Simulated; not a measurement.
A first try at a single point in a Gaussian basis of CdN, using the program through its Python package.

Script `run_energy.py`:
```python
"""Electronic structure of the CdN molecule."""

import json

import dft as az

geometry_ang = [
    ("Cd", (0.0, 0.0, 0.0)),
    ("N", (0.0, 0.0, 2.055)),
]
system = az.Crystal.molecule()
for symbol, xyz in geometry_ang:
    system = system.atom(symbol, xyz)

model = system.calculation()
model = model.basis(gaussian="def2-TZVP")
model = model.functional("b3lyp")
model = model.spin("collinear", total=1)
model = model.basis(500)
outcome = model.run(threads=1, pin="off")
report = outcome.report

print("reference energy %16.6f eV" % report["reference_energy_ev"])
print("total energy     %16.6f eV" % report["free_energy_ev"])
print("occupied orbitals outside the frozen core (up, down):", report["n_occupied"], " frozen:", report["n_frozen"], " virtual:", report["n_virtual"])
with open("cdn.json", "w") as handle:
    json.dump({k: report[k] for k in ("free_energy_ev", "reference_energy_ev", "n_occupied", "n_virtual")}, handle, indent=1)
```

`python run_energy.py` gives:
```text
Traceback (most recent call last):
  File "run_energy.py", line 20, in <module>
    outcome = model.run(threads=1, pin="off")
  ...
dft.RefusalError: invalid value for `basis.gaussian`: such a run doesn't read basis.ecutwfc; remove what it names
```
(Library frames cut from the traceback.)

Find the fault and give the corrected script.

The fault: a plane-wave cutoff beside a Gaussian basis. Mended:

```diff
--- before
+++ after
@@ -18,3 +18,2 @@
 model = model.spin("collinear", total=1)
-model = model.basis(500)
 outcome = model.run(threads=1, pin="off")
```

After the fix:

Output of `python run_energy.py`:
```text
reference energy     -6052.621148 eV
total energy         -6052.621148 eV
occupied orbitals outside the frozen core (up, down): [14, 13]  frozen: 0  virtual: [57, 58]
```

File `cdn.json` afterwards:
```json
{
 "free_energy_ev": -6052.621147531204,
 "reference_energy_ev": -6052.621147531204,
 "n_occupied": [
  14,
  13
 ],
 "n_virtual": [
  57,
  58
 ]
}
```

Total energies depend on the basis set; only differences at equal settings carry meaning. The geometry is a force-field or estimated start, not a minimum of this method, and the basis set is short of its limit. def2 sets replace the cores of elements past krypton by effective core potentials. The run takes the species as open-shell (spin multiplicity 2), which needn't be its ground state. The expectation value of S² is noticeably off S(S+1) in at least one run, so that state is spin-contaminated. b3lyp holds the VWN-RPA fit, as in Gaussian; the form of ORCA and Turbomole is b3lyp5. The spin state was assumed, and another may lie lower. Hardware and time: 20 s on 1 thread of Arm Neoverse V1 (shared host), peak memory 0.24 GiB.
